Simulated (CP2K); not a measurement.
# C2H3Ge (SMILES [C]#[C][GeH3]): PM6

Aim: the vertical electron affinity of C2H3Ge at PM6, from 2 runs. 

The calculation is run with CP2K 2026.2.

9 further runs of the same task are left out: 3 that didn't finish, 6 set aside as unsound or not needed.

**1. The molecule**

The species is C2H3Ge (6 atoms), meant as a doublet with charge 0. As SMILES, `[C]#[C][GeH3]`. The shape is that of a PBE0-D4/def2-TZVP optimisation.

Bond lengths: C1–C2 1.211 Å, C2–Ge3 1.905 Å, Ge3–H4 1.532 Å, Ge3–H5 1.532 Å, Ge3–H6 1.532 Å. Angles: C1–C2–Ge3 180.0°, C2–Ge3–H4 108.1°, C2–Ge3–H5 108.1°, C2–Ge3–H6 108.1°, H4–Ge3–H5 110.8°, H4–Ge3–H6 110.8°, H5–Ge3–H6 110.8°.

**2. A single-point energy at PM6**

Input file molecule.xyz:

```xyz
6

C      1.063000    -1.993700     1.127200
C      0.554800    -1.039400     0.581600
Ge    -0.244200     0.461100    -0.277700
H     -1.482100    -0.028100    -1.035900
H      0.783700     1.059700    -1.242900
H     -0.633000     1.476400     0.801400
```

Input file mol.inp:

```
&GLOBAL
  PROJECT mol
  RUN_TYPE ENERGY
  PRINT_LEVEL MEDIUM
&END GLOBAL
&FORCE_EVAL
  METHOD QS
  &DFT
    MULTIPLICITY 2
    UKS T
    &QS
      METHOD PM6
      EPS_DEFAULT 1.0E-10
      &SE
        &COULOMB
          CUTOFF [angstrom] 50
          RC_RANGE [angstrom] 0
        &END COULOMB
        &EXCHANGE
          CUTOFF [angstrom] 50
          RC_RANGE [angstrom] 0
        &END EXCHANGE
      &END SE
    &END QS
    &POISSON
      PERIODIC NONE
      POISSON_SOLVER ANALYTIC
    &END POISSON
    ! SCF settings
    &SCF
      SCF_GUESS ATOMIC
      EPS_SCF 1.0E-06
      MAX_SCF 150
      &DIAGONALIZATION
        ALGORITHM STANDARD
      &END DIAGONALIZATION
      &MIXING
        METHOD DIRECT_P_MIXING
        ALPHA 0.4
      &END MIXING
    &END SCF
    &PRINT
      &MOMENTS
        PERIODIC F
        REFERENCE COM
        MAX_MOMENT 1
      &END MOMENTS
      &MO ON
        ENERGIES T
        OCCUPATION_NUMBERS T
        NDIGITS 6
        &EACH
          QS_SCF 0
        &END EACH
        ADD_LAST NUMERIC
      &END MO
      &HIRSHFELD OFF
      &END HIRSHFELD
    &END PRINT
  &END DFT
  &SUBSYS
    ! box in angstrom
    &CELL
      ABC 12.5 13.5 12.4
      PERIODIC NONE
    &END CELL
    &TOPOLOGY
      COORD_FILE_NAME molecule.xyz
      COORD_FILE_FORMAT XYZ
      &CENTER_COORDINATES
      &END CENTER_COORDINATES
    &END TOPOLOGY
  &END SUBSYS
&END FORCE_EVAL
```

The run is started by

```bash
$ OMP_NUM_THREADS=1 cp2k.psmp -i mol.inp -o mol.out
```

What it wrote, cut to the lines that bear on the results:

```text
CP2K| version string:                                       CP2K version 2026.2
[...]
 GLOBAL| Method name                                                        CP2K
[...]
 GLOBAL| Run type                                                         ENERGY
[...]
                             - Atoms:                                          6
[...]
                             - Spherical basis functions:                     15
[...]
 Number of electrons:                                                          8
[...]
     1 P_Mix/Diag. 0.40E+00    0.0     0.40796048        -9.6215494204 -9.62E+00
[...]
    17 DIIS/Diag.  0.25E-06    0.0     0.00000061       -13.2449434340 -5.40E-11
  *** SCF run converged in    17 steps ***
  Core-core repulsion energy [eV]:                            527.65980151190001
  Core Hamiltonian energy [eV]:                              -558.13536411689336
  Two-electron integral energy [eV]:                         -659.87535467435725
  Electronic energy [eV]:                                    -888.07304145407204
  Total energy [eV]:                                         -360.41323994217197
  Atomic reference energy [eV]:                               366.29677153482169
  Heat of formation [kcal/mol]:                               135.67747246248916
[...]
 SE_DIPOLE| Moment [Debye]          0.69113467      -1.29797985       0.74368821
 SE_DIPOLE| Derivative [a.u.]       0.00000000       0.00000000       0.00000000
 ENERGY| Total FORCE_EVAL ( QS ) energy [hartree]            -13.244943434044947
[...]
```

Wall time 1.8 s (1 thread of Intel Xeon at 2.70GHz, shared host); peak memory 0.25 GiB.

**3. The singlet anion, same level**

molecule.xyz is that of step 2.

Input file calc.inp:

```
&GLOBAL
 PROJECT calc
 RUN_TYPE ENERGY
 PRINT_LEVEL MEDIUM
&END GLOBAL
&FORCE_EVAL
 METHOD Quickstep
 &DFT
  CHARGE -1
  MULTIPLICITY 1
  ! Quickstep
  &QS
   METHOD PM6
   EPS_DEFAULT 1.0E-10
   &SE
    &COULOMB
     CUTOFF [angstrom] 50
     RC_RANGE [angstrom] 0
    &END COULOMB
    &EXCHANGE
     CUTOFF [angstrom] 50
     RC_RANGE [angstrom] 0
    &END EXCHANGE
   &END SE
  &END QS
  ! no periodic images
  &POISSON
   PERIODIC NONE
   POISSON_SOLVER ANALYTIC
  &END POISSON
  &SCF
   SCF_GUESS ATOMIC
   EPS_SCF 1.0E-06
   MAX_SCF 150
   &DIAGONALIZATION
    ALGORITHM STANDARD
   &END DIAGONALIZATION
   &MIXING
    METHOD DIRECT_P_MIXING
    ALPHA 0.4
   &END MIXING
  &END SCF
  &PRINT
   &MOMENTS
    PERIODIC F
    REFERENCE COM
    MAX_MOMENT 1
   &END MOMENTS
   &MO ON
    ENERGIES T
    OCCUPATION_NUMBERS T
    NDIGITS 6
    &EACH
     QS_SCF 0
    &END EACH
    ADD_LAST NUMERIC
   &END MO
   &HIRSHFELD OFF
   &END HIRSHFELD
  &END PRINT
 &END DFT
 ! atoms, cell and kinds
 &SUBSYS
  ! vacuum box
  &CELL
   ABC [angstrom] 12.5 13.5 12.4
   PERIODIC NONE
  &END CELL
  &TOPOLOGY
   COORD_FILE_NAME molecule.xyz
   COORD_FILE_FORMAT XYZ
   &CENTER_COORDINATES
   &END CENTER_COORDINATES
  &END TOPOLOGY
 &END SUBSYS
&END FORCE_EVAL
```

The run is started by

```bash
$ OMP_NUM_THREADS=1 cp2k.psmp -i calc.inp > calc.out 2>&1
```

What it wrote, cut to the lines that bear on the results:

```text
CP2K| version string:                                       CP2K version 2026.2
[...]
 GLOBAL| Method name                                                        CP2K
[...]
 GLOBAL| Run type                                                         ENERGY
[...]
                             - Atoms:                                          6
[...]
                             - Spherical basis functions:                     15
[...]
 Number of electrons:                                                         16
[...]
     1 P_Mix/Diag. 0.40E+00    0.0     0.74574841        -9.7559964449 -9.76E+00
[...]
    15 DIIS/Diag.  0.23E-06    0.0     0.00000048       -13.3284207474 -7.80E-11
  *** SCF run converged in    15 steps ***
  Core-core repulsion energy [eV]:                            527.65980151190001
  Core Hamiltonian energy [eV]:                              -594.35083269554275
  Two-electron integral energy [eV]:                         -591.98748395194286
  Electronic energy [eV]:                                    -890.34457467151401
  Total energy [eV]:                                         -362.68477315961417
  Atomic reference energy [eV]:                               366.29677153482169
  Heat of formation [kcal/mol]:                                83.29466789963641
[...]
 SE_DIPOLE| Moment [Debye]          3.88058225      -7.28758204       4.17200618
 SE_DIPOLE| Derivative [a.u.]       0.00000000       0.00000000       0.00000000
 ENERGY| Total FORCE_EVAL ( QS ) energy [hartree]            -13.328420747415574
[...]
```

It took 1.9 s on 1 thread of Intel Xeon at 2.70GHz, shared host; peak memory 0.25 GiB.

**4. What came out**

Level: PM6.

```
                                          quantity           value
                      doublet C2H3Ge: total energy    -13.24494 Eh
                     doublet C2H3Ge: dipole moment          1.65 D
doublet C2H3Ge: HOMO energy (highest over α and β)       -10.71 eV
                 doublet C2H3Ge: heat of formation  135.7 kcal/mol
                       singlet anion: total energy    -13.32842 Eh
                        singlet anion: HOMO energy        -3.15 eV
                  singlet anion: heat of formation   83.3 kcal/mol
 vertical electron affinity (to the singlet anion)        2.272 eV
```

In words: At fixed nuclei the extra electron is bound by 2.27 eV (52 kcal/mol). A minimal valence basis can't be trusted even for the sign of an electron affinity.
